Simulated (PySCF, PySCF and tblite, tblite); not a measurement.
# C₃H₇AsO₂: a scan of pyramidal angle, part 2 of 3

PySCF and tblite. Atoms count from 0. Earlier steps stand in the parts before.

## 8. Shieldings, coordinate held at 43.3: BHandHLYP/pcSseg-1

The job: settings as JSON, then the geometry in Å.

```
{"job": {"kind": "nmr", "xc": "BHandHLYP", "basis": "pcSseg-1", "every": 1, "pop": false}, "charge": 0, "multiplicity": 1}
C      1.939427     1.029424    -0.071358
O      0.605867     0.540695    -0.014773
C      0.413999    -0.781027    -0.164740
O      1.302743    -1.569563    -0.341045
C     -1.043822    -1.114345    -0.061118
As    -2.100198     0.536639    -0.214827
H      2.097369     1.526538    -1.029129
H      2.066019     1.741023     0.742898
H      2.638775     0.197336     0.032548
H     -1.309834    -1.792740    -0.875941
H     -1.202219    -1.663965     0.872604
H     -3.521169     0.075919    -0.003404
H     -1.881022     1.294213     1.058859
```

Log:

```text
coarse grid: 50536 points
cycle   1  E = -2504.2543496358  dE =  1.079e-01  |g| = 1.003e+00  |ddm| = 3.239e+00
cycle   2  E = -2504.1589668253  dE =  9.538e-02  |g| = 1.204e+00  |ddm| = 1.266e+00
cycle   3  E = -2504.3941892339  dE = -2.352e-01  |g| = 2.028e-01  |ddm| = 8.681e-01
cycle   4  E = -2504.4004520893  dE = -6.263e-03  |g| = 7.928e-02  |ddm| = 1.577e-01
cycle   5  E = -2504.4014632974  dE = -1.011e-03  |g| = 1.547e-02  |ddm| = 4.956e-02
cycle   6  E = -2504.4015039137  dE = -4.062e-05  |g| = 4.643e-03  |ddm| = 1.214e-02
cycle   7  E = -2504.4015082352  dE = -4.321e-06  |g| = 1.287e-03  |ddm| = 5.098e-03
final grid: 106720 points
cycle   8  E = -2504.4015009128  dE = -2.414e-07  |g| = 1.280e-03  |ddm| = 2.552e-03
cycle   9  E = -2504.4015007788  dE =  1.340e-07  |g| = 1.651e-03  |ddm| = 2.007e-03
cycle  10  E = -2504.4015012913  dE = -5.125e-07  |g| = 1.850e-04  |ddm| = 1.100e-03
cycle  11  E = -2504.4015012990  dE = -7.733e-09  |g| = 8.203e-05  |ddm| = 1.749e-04
cycle  12  E = -2504.4015013009  dE = -1.924e-09  |g| = 2.496e-05  |ddm| = 1.260e-04
cycle  13  E = -2504.4015013011  dE = -1.482e-10  |g| = 7.443e-06  |ddm| = 3.147e-05
converged SCF energy = -2504.4015013011

GIAO shielding tensors (ppm)
atom      isotropic    diamagn.    paramagn.     s11        s22        s33       span
  0 C      135.913     242.242    -106.329    100.313    123.685    183.742     83.429
  1 O      149.321     404.685    -255.364    -27.578    234.199    241.342    268.920
  2 C        8.067     249.415    -241.347   -103.060     51.933     75.329    178.389
  3 O      -97.368     401.673    -499.041   -384.689   -233.691    326.274    710.963
  4 C      163.660     250.901     -87.241    134.264    162.578    194.139     59.875
  5 As    1671.285    2873.203   -1201.918   1562.423   1635.921   1815.512    253.090
  6 H       28.458      28.479      -0.021     23.716     26.482     35.177     11.462
  7 H       28.423      28.769      -0.346     23.706     26.747     34.816     11.110
  8 H       26.661      28.886      -2.225     22.465     26.281     31.237      8.772
  9 H       29.573      29.301       0.272     24.046     28.401     36.272     12.226
 10 H       28.411      29.176      -0.765     22.563     27.618     35.053     12.490
 11 H       28.258      28.776      -0.518     21.006     23.442     40.325     19.319
 12 H       28.174      29.324      -1.150     20.912     24.738     38.873     17.961
```

Run time: 17 s. Hardware: 1 thread of INTEL XEON PLATINUM 8581C at 2.10GHz, shared host; peak memory 0.82 GiB.

In short: HOMO -7.70 eV, LUMO 1.33 eV; dipole 1.49 D.

## 9. Shieldings, coordinate held at -43.2: BHandHLYP/pcSseg-1

The job: settings as JSON, then the geometry in Å.

```
{"job": {"kind": "nmr", "xc": "BHandHLYP", "basis": "pcSseg-1", "every": 1, "pop": false}, "charge": 0, "multiplicity": 1}
C      1.998947     0.927090     0.166372
O      0.713832     0.381016     0.425037
C      0.329907    -0.648492    -0.352865
O      0.989106    -1.071682    -1.263366
C     -1.019182    -1.134589     0.063861
As    -2.062936     0.473156     0.536831
H      2.126960     1.097801    -0.904449
H      2.049378     1.863660     0.714888
H      2.774726     0.240487     0.512498
H     -1.434413    -1.775971    -0.716869
H     -0.927867    -1.717134     0.983291
H     -3.503843     0.030364     0.472399
H     -2.006857     1.355960    -0.674769
```

Log:

```text
coarse grid: 50536 points
cycle   1  E = -2504.2527869862  dE =  1.059e-01  |g| = 1.007e+00  |ddm| = 3.225e+00
cycle   2  E = -2504.1589402716  dE =  9.385e-02  |g| = 1.206e+00  |ddm| = 1.241e+00
cycle   3  E = -2504.3945605712  dE = -2.356e-01  |g| = 1.979e-01  |ddm| = 8.385e-01
cycle   4  E = -2504.4005249251  dE = -5.964e-03  |g| = 7.918e-02  |ddm| = 1.536e-01
cycle   5  E = -2504.4015386264  dE = -1.014e-03  |g| = 1.520e-02  |ddm| = 5.002e-02
cycle   6  E = -2504.4015779118  dE = -3.929e-05  |g| = 4.647e-03  |ddm| = 1.177e-02
cycle   7  E = -2504.4015821905  dE = -4.279e-06  |g| = 1.287e-03  |ddm| = 4.983e-03
final grid: 106720 points
cycle   8  E = -2504.4015972855  dE = -2.208e-07  |g| = 1.276e-03  |ddm| = 2.638e-03
cycle   9  E = -2504.4015971503  dE =  1.353e-07  |g| = 1.639e-03  |ddm| = 1.933e-03
cycle  10  E = -2504.4015976541  dE = -5.039e-07  |g| = 1.780e-04  |ddm| = 1.073e-03
cycle  11  E = -2504.4015976612  dE = -7.104e-09  |g| = 7.983e-05  |ddm| = 1.698e-04
cycle  12  E = -2504.4015976630  dE = -1.723e-09  |g| = 2.443e-05  |ddm| = 1.115e-04
cycle  13  E = -2504.4015976631  dE = -1.478e-10  |g| = 7.309e-06  |ddm| = 3.066e-05
converged SCF energy = -2504.4015976631

GIAO shielding tensors (ppm)
atom      isotropic    diamagn.    paramagn.     s11        s22        s33       span
  0 C      133.766     241.964    -108.199    103.708    118.698    178.890     75.182
  1 O      154.037     403.978    -249.941    -30.741    236.770    256.081    286.822
  2 C        5.947     250.092    -244.145   -102.703     45.688     74.856    177.559
  3 O     -117.504     402.473    -519.977   -407.331   -249.133    303.952    711.282
  4 C      163.667     249.153     -85.486    142.378    157.714    190.908     48.529
  5 As    1638.331    2873.674   -1235.343   1517.476   1581.444   1816.073    298.596
  6 H       27.653      29.199      -1.546     24.017     25.644     33.298      9.281
  7 H       28.167      28.600      -0.433     23.960     26.746     33.796      9.837
  8 H       28.300      28.361      -0.061     23.965     25.818     35.118     11.153
  9 H       28.873      29.249      -0.376     23.041     27.608     35.972     12.931
 10 H       29.376      29.341       0.035     25.550     27.143     35.436      9.886
 11 H       27.994      28.759      -0.766     20.855     23.183     39.943     19.089
 12 H       28.342      29.258      -0.915     21.439     24.818     38.770     17.331
```

Run time: 15 s. Hardware: 1 thread of INTEL XEON PLATINUM 8581C at 2.10GHz, shared host; peak memory 0.83 GiB.

In short: HOMO -7.73 eV, LUMO 1.14 eV; dipole 1.08 D.

## 10. Shieldings, coordinate held at 53.3: BHandHLYP/pcSseg-1

The job: settings as JSON, then the geometry in Å.

```
{"job": {"kind": "nmr", "xc": "BHandHLYP", "basis": "pcSseg-1", "every": 1, "pop": false}, "charge": 0, "multiplicity": 1}
C      1.958739     1.024689    -0.079164
O      0.613988     0.566436    -0.062245
C      0.398821    -0.758276    -0.165980
O      1.277247    -1.567379    -0.295207
C     -1.067534    -1.052557    -0.083330
As    -2.102598     0.621961    -0.319890
H      2.152495     1.528336    -1.026563
H      2.080931     1.724945     0.745619
H      2.635612     0.175210     0.034153
H     -1.316707    -1.792188    -0.848581
H     -1.270593    -1.513458     0.886332
H     -3.408699    -0.027229     0.069251
H     -1.939794     1.075928     1.098932
```

Log:

```text
coarse grid: 50536 points
cycle   1  E = -2504.2625214206  dE =  8.988e-02  |g| = 1.002e+00  |ddm| = 3.224e+00
cycle   2  E = -2504.1677926372  dE =  9.473e-02  |g| = 1.200e+00  |ddm| = 1.271e+00
cycle   3  E = -2504.4008399479  dE = -2.330e-01  |g| = 2.014e-01  |ddm| = 8.695e-01
cycle   4  E = -2504.4070092654  dE = -6.169e-03  |g| = 7.874e-02  |ddm| = 1.563e-01
cycle   5  E = -2504.4080080994  dE = -9.988e-04  |g| = 1.517e-02  |ddm| = 4.966e-02
cycle   6  E = -2504.4080465789  dE = -3.848e-05  |g| = 4.679e-03  |ddm| = 1.202e-02
cycle   7  E = -2504.4080509598  dE = -4.381e-06  |g| = 1.268e-03  |ddm| = 5.178e-03
final grid: 106720 points
cycle   8  E = -2504.4080542614  dE = -2.286e-07  |g| = 1.265e-03  |ddm| = 2.831e-03
cycle   9  E = -2504.4080541256  dE =  1.357e-07  |g| = 1.638e-03  |ddm| = 2.024e-03
cycle  10  E = -2504.4080546354  dE = -5.097e-07  |g| = 1.768e-04  |ddm| = 1.117e-03
cycle  11  E = -2504.4080546427  dE = -7.299e-09  |g| = 8.166e-05  |ddm| = 1.779e-04
cycle  12  E = -2504.4080546445  dE = -1.880e-09  |g| = 2.437e-05  |ddm| = 1.237e-04
cycle  13  E = -2504.4080546447  dE = -1.451e-10  |g| = 7.252e-06  |ddm| = 3.169e-05
converged SCF energy = -2504.4080546447

GIAO shielding tensors (ppm)
atom      isotropic    diamagn.    paramagn.     s11        s22        s33       span
  0 C      136.100     242.267    -106.167    100.380    123.902    184.018     83.639
  1 O      150.282     404.624    -254.342    -25.298    234.740    241.404    266.703
  2 C        7.096     249.605    -242.509   -104.642     50.275     75.655    180.297
  3 O      -95.931     401.844    -497.775   -385.786   -230.947    328.939    714.726
  4 C      163.262     251.202     -87.940    133.546    161.453    194.786     61.240
  5 As    1761.131    2872.691   -1111.560   1641.069   1718.244   1924.081    283.012
  6 H       28.490      28.452       0.038     23.732     26.537     35.200     11.468
  7 H       28.445      28.794      -0.348     23.673     26.753     34.910     11.237
  8 H       26.613      28.916      -2.304     22.433     26.311     31.094      8.661
  9 H       29.672      29.599       0.073     23.982     28.690     36.343     12.361
 10 H       28.620      30.007      -1.387     22.797     27.974     35.091     12.293
 11 H       28.973      28.648       0.325     21.568     24.206     41.145     19.577
 12 H       28.766      29.608      -0.843     21.712     24.921     39.664     17.953
```

Run time: 16 s. Hardware: 1 thread of INTEL XEON PLATINUM 8581C at 2.10GHz, shared host; peak memory 0.83 GiB.

Key values: HOMO -8.50 eV, LUMO 1.32 eV; dipole 1.50 D.

## 11. Shieldings, coordinate held at 27.7: BHandHLYP/pcSseg-1

The job: settings as JSON, then the geometry in Å.

```
{"job": {"kind": "nmr", "xc": "BHandHLYP", "basis": "pcSseg-1", "every": 1, "pop": false}, "charge": 0, "multiplicity": 1}
C      1.909318     1.031667    -0.050551
O      0.590790     0.508385     0.038025
C      0.426818    -0.807097    -0.164578
O      1.326540    -1.568929    -0.393453
C     -1.016560    -1.189535    -0.033238
As    -2.113843     0.445309    -0.065822
H      2.032207     1.526439    -1.014458
H      2.031972     1.752105     0.755934
H      2.632966     0.219517     0.043734
H     -1.316014    -1.778797    -0.903880
H     -1.111351    -1.845436     0.841648
H     -3.597622     0.179277    -0.032145
H     -1.777469     1.543688     0.897779
```

Log:

```text
coarse grid: 50536 points
cycle   1  E = -2504.2228965307  dE =  1.399e-01  |g| = 1.004e+00  |ddm| = 3.267e+00
cycle   2  E = -2504.1264820709  dE =  9.641e-02  |g| = 1.207e+00  |ddm| = 1.267e+00
cycle   3  E = -2504.3643079209  dE = -2.378e-01  |g| = 2.049e-01  |ddm| = 8.712e-01
cycle   4  E = -2504.3707218531  dE = -6.414e-03  |g| = 7.994e-02  |ddm| = 1.596e-01
cycle   5  E = -2504.3717501664  dE = -1.028e-03  |g| = 1.556e-02  |ddm| = 4.972e-02
cycle   6  E = -2504.3717923952  dE = -4.223e-05  |g| = 4.626e-03  |ddm| = 1.262e-02
cycle   7  E = -2504.3717967089  dE = -4.314e-06  |g| = 1.353e-03  |ddm| = 5.121e-03
final grid: 106720 points
cycle   8  E = -2504.3718053050  dE = -2.533e-07  |g| = 1.334e-03  |ddm| = 2.680e-03
cycle   9  E = -2504.3718051699  dE =  1.351e-07  |g| = 1.694e-03  |ddm| = 1.997e-03
cycle  10  E = -2504.3718057079  dE = -5.380e-07  |g| = 1.933e-04  |ddm| = 1.126e-03
cycle  11  E = -2504.3718057162  dE = -8.282e-09  |g| = 8.405e-05  |ddm| = 1.789e-04
cycle  12  E = -2504.3718057183  dE = -2.109e-09  |g| = 2.577e-05  |ddm| = 1.422e-04
cycle  13  E = -2504.3718057185  dE = -1.646e-10  |g| = 7.621e-06  |ddm| = 3.398e-05
converged SCF energy = -2504.3718057185

GIAO shielding tensors (ppm)
atom      isotropic    diamagn.    paramagn.     s11        s22        s33       span
  0 C      135.728     242.467    -106.739    100.517    123.167    183.499     82.981
  1 O      148.520     405.003    -256.483    -29.347    233.373    241.535    270.882
  2 C        9.112     249.416    -240.304   -101.145     53.085     75.397    176.541
  3 O      -95.691     401.560    -497.251   -378.524   -235.409    326.861    705.385
  4 C      159.100     250.871     -91.770    127.391    162.620    187.289     59.897
  5 As    1686.774    2875.543   -1188.769   1492.540   1704.309   1863.473    370.932
  6 H       28.445      28.679      -0.235     23.721     26.434     35.179     11.458
  7 H       28.432      28.905      -0.474     23.746     26.803     34.746     11.000
  8 H       26.741      28.962      -2.221     22.550     26.249     31.425      8.875
  9 H       29.077      29.220      -0.143     23.711     27.798     35.723     12.012
 10 H       27.968      28.565      -0.597     21.976     27.174     34.753     12.778
 11 H       27.298      28.608      -1.309     19.969     22.460     39.465     19.496
 12 H       27.202      29.142      -1.940     19.486     24.283     37.837     18.352
```

It took 16 s on 1 thread of INTEL XEON PLATINUM 8581C at 2.10GHz, shared host; peak memory 0.83 GiB.

In short: HOMO -6.75 eV, LUMO 1.19 eV; dipole 1.60 D.

## 12. Shieldings, coordinate held at -27.7: BHandHLYP/pcSseg-1

The job: settings as JSON, then the geometry in Å.

```
{"job": {"kind": "nmr", "xc": "BHandHLYP", "basis": "pcSseg-1", "every": 1, "pop": false}, "charge": 0, "multiplicity": 1}
C      1.973634     0.912187     0.178361
O      0.749051     0.262905     0.490002
C      0.314309    -0.664411    -0.382076
O      0.873067    -0.927301    -1.413959
C     -0.977314    -1.236382     0.085516
As    -2.092909     0.391323     0.344110
H      2.038178     1.102338    -0.895039
H      1.978522     1.844119     0.737656
H      2.814447     0.284548     0.482059
H     -1.327798    -1.991564    -0.622156
H     -0.895959    -1.659739     1.085636
H     -3.583441     0.161755     0.463885
H     -1.843319     1.528629    -0.606189
```

Log:

```text
coarse grid: 50536 points
cycle   1  E = -2504.2176721541  dE =  1.307e-01  |g| = 1.012e+00  |ddm| = 3.251e+00
cycle   2  E = -2504.1225718920  dE =  9.510e-02  |g| = 1.214e+00  |ddm| = 1.260e+00
cycle   3  E = -2504.3622712079  dE = -2.397e-01  |g| = 1.996e-01  |ddm| = 8.492e-01
cycle   4  E = -2504.3683607299  dE = -6.090e-03  |g| = 8.107e-02  |ddm| = 1.582e-01
cycle   5  E = -2504.3694274913  dE = -1.067e-03  |g| = 1.496e-02  |ddm| = 5.109e-02
cycle   6  E = -2504.3694671387  dE = -3.965e-05  |g| = 4.647e-03  |ddm| = 1.237e-02
cycle   7  E = -2504.3694714575  dE = -4.319e-06  |g| = 1.346e-03  |ddm| = 5.035e-03
final grid: 106720 points
cycle   8  E = -2504.3694383181  dE = -2.453e-07  |g| = 1.347e-03  |ddm| = 2.647e-03
cycle   9  E = -2504.3694381708  dE =  1.473e-07  |g| = 1.720e-03  |ddm| = 2.009e-03
cycle  10  E = -2504.3694387231  dE = -5.523e-07  |g| = 1.924e-04  |ddm| = 1.132e-03
cycle  11  E = -2504.3694387313  dE = -8.239e-09  |g| = 8.305e-05  |ddm| = 1.837e-04
cycle  12  E = -2504.3694387333  dE = -2.040e-09  |g| = 2.479e-05  |ddm| = 1.406e-04
cycle  13  E = -2504.3694387335  dE = -1.437e-10  |g| = 7.844e-06  |ddm| = 3.688e-05
converged SCF energy = -2504.3694387335

GIAO shielding tensors (ppm)
atom      isotropic    diamagn.    paramagn.     s11        s22        s33       span
  0 C      134.343     242.536    -108.192    102.820    120.343    179.867     77.047
  1 O      152.638     403.723    -251.085    -36.365    240.563    253.718    290.083
  2 C        7.024     250.487    -243.463   -100.992     45.876     76.189    177.181
  3 O     -111.679     402.482    -514.161   -395.559   -244.645    305.166    700.725
  4 C      159.791     248.675     -88.885    142.061    152.155    185.156     43.095
  5 As    1607.929    2876.212   -1268.283   1427.295   1545.352   1851.140    423.845
  6 H       27.406      29.488      -2.082     23.806     25.810     32.603      8.796
  7 H       28.186      28.874      -0.688     23.954     26.761     33.844      9.891
  8 H       28.381      28.350       0.032     23.831     25.940     35.373     11.542
  9 H       28.488      28.673      -0.185     23.461     26.495     35.508     12.047
 10 H       28.752      29.575      -0.822     24.649     26.812     34.797     10.149
 11 H       26.691      28.427      -1.735     19.645     21.953     38.475     18.829
 12 H       27.281      29.163      -1.882     20.321     24.040     37.482     17.160
```

It took 16 s on 1 thread of INTEL XEON PLATINUM 8581C at 2.10GHz, shared host; peak memory 0.83 GiB.

In short: HOMO -6.82 eV, LUMO 0.48 eV; dipole 0.97 D.

## 13. Shieldings, coordinate held at -53.3: BHandHLYP/pcSseg-1

The job: settings as JSON, then the geometry in Å.

```
{"job": {"kind": "nmr", "xc": "BHandHLYP", "basis": "pcSseg-1", "every": 1, "pop": false}, "charge": 0, "multiplicity": 1}
C      2.026689     0.929695     0.160285
O      0.708861     0.451492     0.386823
C      0.331529    -0.626560    -0.328316
O      1.029906    -1.140752    -1.158801
C     -1.048814    -1.049330     0.061603
As    -2.050209     0.558693     0.656423
H      2.191890     1.090775    -0.906879
H      2.112227     1.864367     0.707701
H      2.757457     0.204871     0.525669
H     -1.515659    -1.587707    -0.764316
H     -0.963899    -1.737432     0.907449
H     -3.401734    -0.080594     0.451046
H     -2.146975     1.143759    -0.721644
```

Log:

```text
coarse grid: 50536 points
cycle   1  E = -2504.2626399829  dE =  8.556e-02  |g| = 1.004e+00  |ddm| = 3.211e+00
cycle   2  E = -2504.1691615709  dE =  9.348e-02  |g| = 1.201e+00  |ddm| = 1.237e+00
cycle   3  E = -2504.4023753338  dE = -2.332e-01  |g| = 1.973e-01  |ddm| = 8.359e-01
cycle   4  E = -2504.4082864578  dE = -5.911e-03  |g| = 7.834e-02  |ddm| = 1.521e-01
cycle   5  E = -2504.4092785633  dE = -9.921e-04  |g| = 1.507e-02  |ddm| = 4.976e-02
cycle   6  E = -2504.4093165040  dE = -3.794e-05  |g| = 4.686e-03  |ddm| = 1.169e-02
cycle   7  E = -2504.4093208542  dE = -4.350e-06  |g| = 1.273e-03  |ddm| = 5.071e-03
final grid: 106720 points
cycle   8  E = -2504.4093575591  dE = -2.048e-07  |g| = 1.262e-03  |ddm| = 2.688e-03
cycle   9  E = -2504.4093574196  dE =  1.395e-07  |g| = 1.636e-03  |ddm| = 1.988e-03
cycle  10  E = -2504.4093579284  dE = -5.088e-07  |g| = 1.700e-04  |ddm| = 1.087e-03
cycle  11  E = -2504.4093579351  dE = -6.716e-09  |g| = 7.987e-05  |ddm| = 1.700e-04
cycle  12  E = -2504.4093579368  dE = -1.708e-09  |g| = 2.412e-05  |ddm| = 1.108e-04
cycle  13  E = -2504.4093579370  dE = -1.419e-10  |g| = 7.032e-06  |ddm| = 3.015e-05
converged SCF energy = -2504.4093579370

GIAO shielding tensors (ppm)
atom      isotropic    diamagn.    paramagn.     s11        s22        s33       span
  0 C      133.394     241.731    -108.337    103.996    117.676    178.510     74.513
  1 O      152.376     404.049    -251.673    -29.446    229.765    256.809    286.255
  2 C        5.048     250.186    -245.138   -103.942     44.674     74.414    178.356
  3 O     -115.884     402.635    -518.519   -406.273   -252.648    311.269    717.542
  4 C      163.110     249.981     -86.870    138.437    159.108    191.787     53.350
  5 As    1747.550    2872.955   -1125.404   1634.684   1681.986   1925.981    291.297
  6 H       27.793      29.070      -1.276     24.121     25.591     33.668      9.547
  7 H       28.174      28.491      -0.318     23.979     26.756     33.786      9.807
  8 H       28.239      28.438      -0.199     24.061     25.751     34.904     10.843
  9 H       29.031      30.039      -1.009     22.783     28.286     36.023     13.240
 10 H       29.539      29.494       0.045     25.436     27.631     35.549     10.112
 11 H       28.850      28.681       0.169     21.438     24.090     41.021     19.583
 12 H       28.961      29.417      -0.457     21.958     25.164     39.761     17.802
```

It took 16 s on 1 thread of INTEL XEON PLATINUM 8581C at 2.10GHz, shared host; peak memory 0.83 GiB.

Key values: HOMO -8.53 eV, LUMO 1.28 eV; dipole 1.34 D.

(Continued in part 3 of 3.)

Hardware for the timed runs behind this: one thread of Intel Xeon Platinum 8581C. The machines were shared with other jobs.
